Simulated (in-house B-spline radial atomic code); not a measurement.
# Ra⁵⁷⁺: excited configurations in jj coupling

Wanted: excitation energies of Ra⁵⁷⁺ as differences of total energies (ΔSCF).

Program: in-house B-spline radial atomic code version 1. Level of theory: Dirac-Hartree-Fock, average of configuration, Fermi nucleus, basis-set limit. These are calculated values, not measurements, unless marked.

## 1. Starting point

- element: radium (Z = 88)
- charge: +57
- electrons: 31
- configuration: 1s2 2s2 2p6 3s2 3p6 3d10 4s2 4p-1
- Hamiltonian: Dirac-Coulomb
- nucleus: Fermi, rms radius 5.721 fm

In configurations, a minus sign after the shell means j = l − 1/2 and a plus sign j = l + 1/2; the count of electrons follows.

Settings, as recorded:

```ini
Z = 88
electrons = 31.0
configuration = 1s2 2s2 2p6 3s2 3p6 3d10 4s2 4p-1
hamiltonian = dirac
method = hf
spin_polarised = False
nucleus = fermi
rms_radius = 5.7211
mass_number = 226
atomic_mass = 226.025408186
speed_of_light = 137.035999084
```

From the earlier run of the reference: total energy -22400.666876 hartree. Levels, eight at most:

| orbital | occupation | energy (eV) | <r> (bohr) |
| --- | --- | --- | --- |
| 2p3/2 | 4 | -18852.3 | 0.05876 |
| 3s1/2 | 2 | -8006.47 | 0.1541 |
| 3p1/2 | 2 | -7682.42 | 0.1451 |
| 3p3/2 | 4 | -6936.13 | 0.1611 |
| 3d3/2 | 4 | -6438.97 | 0.1391 |
| 3d5/2 | 6 | -6283.29 | 0.1439 |
| 4s1/2 | 2 | -3895.74 | 0.3063 |
| 4p1/2 | 1 | -3768.78 | 0.3009 |

## 2. Configuration 1s2 2s2 2p6 3s2 3p6 3d10 4s2 6s1

Settings: those of step 1 with these lines changed.

```diff
@@ -2,3 +2,3 @@
 electrons = 31.0
-configuration = 1s2 2s2 2p6 3s2 3p6 3d10 4s2 4p-1
+configuration = 1s2 2s2 2p6 3s2 3p6 3d10 4s2 6s1
 hamiltonian = dirac
```

The program writes no log. Results of the run, from its result record (rounded, main fields):

```text
{
  "status": "converged",
  "iterations": 8,
  "energy [hartree]": {"total": -22319.0862787, "kinetic": 27144.4586426, "nuclear": -52884.2578879, "coulomb": 3722.00932733, "exact_exchange": -301.296360717},
  "breit [hartree]": {"gaunt": 33.40998, "retardation": -3.39215, "frequency_dependence": -0.7713408},
  "qed [hartree]": {"self_energy": 28.02712, "uehling": -6.558276, "wichmann_kroll": 0.3309936},
  "recoil [hartree]": 0.03387293,
  "total_with_corrections [hartree]": -22268.0060801,
  "orbitals [hartree, bohr; first row names the columns]": [
    ["name", "occ", "eps", "<r>"],
    ["1s1/2", 2.0, -3971.6169, 0.014563],
    ["2s1/2", 2.0, -835.92238, 0.060289],
    ["2p1/2", 2.0, -808.85887, 0.049162],
    ["2p3/2", 4.0, -695.15142, 0.058747],
    ["3s1/2", 2.0, -296.16484, 0.15396],
    ["3p1/2", 2.0, -284.15917, 0.14503],
    ["3p3/2", 4.0, -256.80862, 0.16092],
    ["3d3/2", 4.0, -238.58003, 0.13889],
    ["3d5/2", 6.0, -232.87617, 0.1437],
    ["4s1/2", 2.0, -144.30368, 0.30537],
    ["6s1/2", 1.0, -56.904311, 0.76564]
  ],
  "sum_r [bohr^k]": {"-1": 601.0609, "1": 4.518807, "2": 1.354435},
  "energy_minus_base [hartree]": 81.5805973,
  "energy_minus_base_with_corrections [hartree]": 81.4083553
}
```

It took 0.6 s on 1 thread, shared host.

energy_minus_base is the energy less that of the reference run.

## 3. Configuration 1s2 2s2 2p6 3s2 3p6 3d-3 3d+6 4s2 4p-1 6s1

Settings: those of step 2 with these lines changed.

```diff
@@ -2,3 +2,3 @@
 electrons = 31.0
-configuration = 1s2 2s2 2p6 3s2 3p6 3d10 4s2 6s1
+configuration = 1s2 2s2 2p6 3s2 3p6 3d-3 3d+6 4s2 4p-1 6s1
 hamiltonian = dirac
```

Main fields:

```text
{
  "status": "converged",
  "iterations": 8,
  "energy [hartree]": {"total": -22221.2786858, "kinetic": 27069.4074667, "nuclear": -52640.4501358, "coulomb": 3641.88541674, "exact_exchange": -292.121433423},
  "breit [hartree]": {"gaunt": 33.30367, "retardation": -3.382788, "frequency_dependence": -0.769259},
  "qed [hartree]": {"self_energy": 28.06533, "uehling": -6.566344, "wichmann_kroll": 0.3314503},
  "recoil [hartree]": 0.0338323,
  "total_with_corrections [hartree]": -22170.2627944,
  "orbitals [hartree, bohr; first row names the columns]": [
    ["name", "occ", "eps", "<r>"],
    ["1s1/2", 2.0, -3974.6815, 0.014564],
    ["2s1/2", 2.0, -839.22103, 0.060269],
    ["2p1/2", 2.0, -812.11334, 0.049125],
    ["2p3/2", 4.0, -698.50415, 0.058722],
    ["3s1/2", 2.0, -298.14759, 0.15353],
    ["3p1/2", 2.0, -286.07006, 0.14455],
    ["3p3/2", 4.0, -258.74142, 0.16033],
    ["3d3/2", 3.0, -240.9237, 0.13822],
    ["3d5/2", 6.0, -235.19121, 0.14297],
    ["4s1/2", 2.0, -145.24847, 0.30403],
    ["4p1/2", 1.0, -140.60405, 0.29849],
    ["6s1/2", 1.0, -57.046115, 0.7639]
  ],
  "sum_r [bohr^k]": {"-1": 598.2905, "1": 4.663212, "2": 1.424554},
  "energy_minus_base [hartree]": 179.38819,
  "energy_minus_base_with_corrections [hartree]": 179.151641
}
```

Wall time 0.68 s (1 thread, shared host).

## 4. Configuration 1s2 2s2 2p6 3s2 3p-1 3p+4 3d10 4s2 4p+1 4d-1

Settings: those of step 3 with these lines changed.

```diff
@@ -2,3 +2,3 @@
 electrons = 31.0
-configuration = 1s2 2s2 2p6 3s2 3p6 3d-3 3d+6 4s2 4p-1 6s1
+configuration = 1s2 2s2 2p6 3s2 3p-1 3p+4 3d10 4s2 4p+1 4d-1
 hamiltonian = dirac
```

Main fields:

```text
{
  "status": "converged",
  "iterations": 8,
  "energy [hartree]": {"total": -22231.45557, "kinetic": 26973.4719077, "nuclear": -52609.0673567, "coulomb": 3695.3651251, "exact_exchange": -291.225246136},
  "breit [hartree]": {"gaunt": 32.9135, "retardation": -3.359368, "frequency_dependence": -0.7951194},
  "qed [hartree]": {"self_energy": 27.96111, "uehling": -6.537127, "wichmann_kroll": 0.3298104},
  "recoil [hartree]": 0.03403027,
  "total_with_corrections [hartree]": -22180.9087295,
  "orbitals [hartree, bohr; first row names the columns]": [
    ["name", "occ", "eps", "<r>"],
    ["1s1/2", 2.0, -3974.0678, 0.014561],
    ["2s1/2", 2.0, -837.1467, 0.060258],
    ["2p1/2", 2.0, -809.95957, 0.049189],
    ["2p3/2", 4.0, -696.45798, 0.058705],
    ["3s1/2", 2.0, -296.01406, 0.15371],
    ["3p1/2", 1.0, -284.75064, 0.14463],
    ["3p3/2", 4.0, -256.9778, 0.1605],
    ["3d3/2", 4.0, -238.66767, 0.13841],
    ["3d5/2", 6.0, -233.25751, 0.14323],
    ["4s1/2", 2.0, -144.01375, 0.30508],
    ["4p3/2", 1.0, -129.93797, 0.3219],
    ["4d3/2", 1.0, -122.26439, 0.30695]
  ],
  "sum_r [bohr^k]": {"-1": 597.9335, "1": 4.228905, "2": 0.8974282},
  "energy_minus_base [hartree]": 169.211306,
  "energy_minus_base_with_corrections [hartree]": 168.505706
}
```

Wall time 0.68 s (1 thread, shared host).

## 5. 1s2 2s2 2p6 3s2 3p6 3d10 4s1 4p+1 6f+1

Settings: those of step 4 with these lines changed.

```diff
@@ -2,3 +2,3 @@
 electrons = 31.0
-configuration = 1s2 2s2 2p6 3s2 3p-1 3p+4 3d10 4s2 4p+1 4d-1
+configuration = 1s2 2s2 2p6 3s2 3p6 3d10 4s1 4p+1 6f+1
 hamiltonian = dirac
```

Main fields:

```text
{
  "status": "converged",
  "iterations": 8,
  "energy [hartree]": {"total": -22296.6619777, "kinetic": 27086.5094332, "nuclear": -52799.2545192, "coulomb": 3714.47385234, "exact_exchange": -298.39074406},
  "breit [hartree]": {"gaunt": 33.38191, "retardation": -3.400454, "frequency_dependence": -0.7871983},
  "qed [hartree]": {"self_energy": 27.86897, "uehling": -6.516747, "wichmann_kroll": 0.3290135},
  "recoil [hartree]": 0.03371152,
  "total_with_corrections [hartree]": -22245.7527725,
  "orbitals [hartree, bohr; first row names the columns]": [
    ["name", "occ", "eps", "<r>"],
    ["1s1/2", 2.0, -3971.9171, 0.014563],
    ["2s1/2", 2.0, -836.0222, 0.060296],
    ["2p1/2", 2.0, -809.02705, 0.04916],
    ["2p3/2", 4.0, -695.35198, 0.058741],
    ["3s1/2", 2.0, -296.18944, 0.15411],
    ["3p1/2", 2.0, -284.2597, 0.14503],
    ["3p3/2", 4.0, -256.97468, 0.16087],
    ["3d3/2", 4.0, -238.69888, 0.13888],
    ["3d5/2", 6.0, -233.02682, 0.14368],
    ["4s1/2", 1.0, -144.69171, 0.30523],
    ["4p3/2", 1.0, -130.3102, 0.3224],
    ["6f7/2", 1.0, -48.482824, 0.7922]
  ],
  "sum_r [bohr^k]": {"-1": 600.0943, "1": 4.562183, "2": 1.42485},
  "energy_minus_base [hartree]": 104.004898,
  "energy_minus_base_with_corrections [hartree]": 103.661663
}
```

Wall time 0.82 s (1 thread, shared host).

## 6. Configuration 1s2 2s2 2p6 3s2 3p6 3d10 4s2 4f+1

Settings: those of step 5 with these lines changed.

```diff
@@ -2,3 +2,3 @@
 electrons = 31.0
-configuration = 1s2 2s2 2p6 3s2 3p6 3d10 4s1 4p+1 6f+1
+configuration = 1s2 2s2 2p6 3s2 3p6 3d10 4s2 4f+1
 hamiltonian = dirac
```

Main fields:

```text
{
  "status": "converged",
  "iterations": 8,
  "energy [hartree]": {"total": -22373.0174534, "kinetic": 27189.0081536, "nuclear": -53043.204749, "coulomb": 3783.56496841, "exact_exchange": -302.385826425},
  "breit [hartree]": {"gaunt": 33.40072, "retardation": -3.397352, "frequency_dependence": -0.7717342},
  "qed [hartree]": {"self_energy": 27.98791, "uehling": -6.549195, "wichmann_kroll": 0.3305574},
  "recoil [hartree]": 0.03378078,
  "total_with_corrections [hartree]": -22321.9827575,
  "orbitals [hartree, bohr; first row names the columns]": [
    ["name", "occ", "eps", "<r>"],
    ["1s1/2", 2.0, -3969.6436, 0.014563],
    ["2s1/2", 2.0, -833.80589, 0.060287],
    ["2p1/2", 2.0, -806.78052, 0.049158],
    ["2p3/2", 4.0, -693.05267, 0.058743],
    ["3s1/2", 2.0, -294.09438, 0.15407],
    ["3p1/2", 2.0, -282.06583, 0.14512],
    ["3p3/2", 4.0, -254.80517, 0.16109],
    ["3d3/2", 4.0, -236.47152, 0.139],
    ["3d5/2", 6.0, -230.86416, 0.14389],
    ["4s1/2", 2.0, -142.85248, 0.30655],
    ["4f7/2", 1.0, -110.85058, 0.28514]
  ],
  "sum_r [bohr^k]": {"-1": 602.867, "1": 4.043339, "2": 0.793378},
  "energy_minus_base [hartree]": 27.6494225,
  "energy_minus_base_with_corrections [hartree]": 27.4316778
}
```

Run time: 0.66 s. Hardware: 1 thread, shared host.

## 7. Configuration 1s2 2s2 2p6 3s2 3p6 3d10 4s2 4p+1

Settings: those of step 6 with these lines changed.

```diff
@@ -2,3 +2,3 @@
 electrons = 31.0
-configuration = 1s2 2s2 2p6 3s2 3p6 3d10 4s2 4f+1
+configuration = 1s2 2s2 2p6 3s2 3p6 3d10 4s2 4p+1
 hamiltonian = dirac
```

Main fields:

```text
{
  "status": "converged",
  "iterations": 8,
  "energy [hartree]": {"total": -22391.4243297, "kinetic": 27213.5774135, "nuclear": -53080.3475275, "coulomb": 3778.12145981, "exact_exchange": -302.775675477},
  "breit [hartree]": {"gaunt": 33.53617, "retardation": -3.41833, "frequency_dependence": -0.7847095},
  "qed [hartree]": {"self_energy": 28.00789, "uehling": -6.549001, "wichmann_kroll": 0.3305608},
  "recoil [hartree]": 0.03388386,
  "total_with_corrections [hartree]": -22340.2678663,
  "orbitals [hartree, bohr; first row names the columns]": [
    ["name", "occ", "eps", "<r>"],
    ["1s1/2", 2.0, -3969.3039, 0.014563],
    ["2s1/2", 2.0, -833.84418, 0.0603],
    ["2p1/2", 2.0, -806.71874, 0.049172],
    ["2p3/2", 4.0, -693.10692, 0.058756],
    ["3s1/2", 2.0, -294.43406, 0.15406],
    ["3p1/2", 2.0, -282.3894, 0.14514],
    ["3p3/2", 4.0, -255.14764, 0.16104],
    ["3d3/2", 4.0, -236.79464, 0.13904],
    ["3d5/2", 6.0, -231.12161, 0.14385],
    ["4s1/2", 2.0, -143.25871, 0.30631],
    ["4p3/2", 1.0, -129.2541, 0.32338]
  ],
  "sum_r [bohr^k]": {"-1": 603.2891, "1": 4.080967, "2": 0.8202285},
  "energy_minus_base [hartree]": 9.24254624,
  "energy_minus_base_with_corrections [hartree]": 9.14656907
}
```

Run time: 0.59 s. Hardware: 1 thread, shared host.

## 8. Energies above the reference

| net move | configuration | energy above the reference (eV) | with Breit, QED, recoil (eV) | largest <r> (bohr) |
| --- | --- | --- | --- | --- |
| 4p1/2 → 4p3/2 | 1s2 2s2 2p6 3s2 3p6 3d10 4s2 4p+1 | 251.50 | 248.89 | 0.323 |
| 4p1/2 → 4f7/2 | 1s2 2s2 2p6 3s2 3p6 3d10 4s2 4f+1 | 752.38 | 746.45 | 0.307 |
| 4p1/2 → 6s | 1s2 2s2 2p6 3s2 3p6 3d10 4s2 6s1 | 2219.92 | 2215.23 | 0.766 |
| 4p1/2, 4s → 4p3/2, 6f7/2 | 1s2 2s2 2p6 3s2 3p6 3d10 4s1 4p+1 6f+1 | 2830.12 | 2820.78 | 0.792 |
| 3p1/2, 4p1/2 → 4d3/2, 4p3/2 | 1s2 2s2 2p6 3s2 3p-1 3p+4 3d10 4s2 4p+1 4d-1 | 4604.47 | 4585.27 | 0.322 |
| 3d3/2 → 6s | 1s2 2s2 2p6 3s2 3p6 3d-3 3d+6 4s2 4p-1 6s1 | 4881.40 | 4874.96 | 0.764 |

**Reading.** The lowest of them is 4p1/2 → 4p3/2 at 251.50 eV and the highest 3d3/2 → 6s at 4881.40 eV. 2 of them lie more than 2 % above the ionisation threshold that Koopmans' theorem gives (3768.78 eV), where such states can decay by emitting an electron. These are averages over configurations, without correlation, not spectroscopic levels.
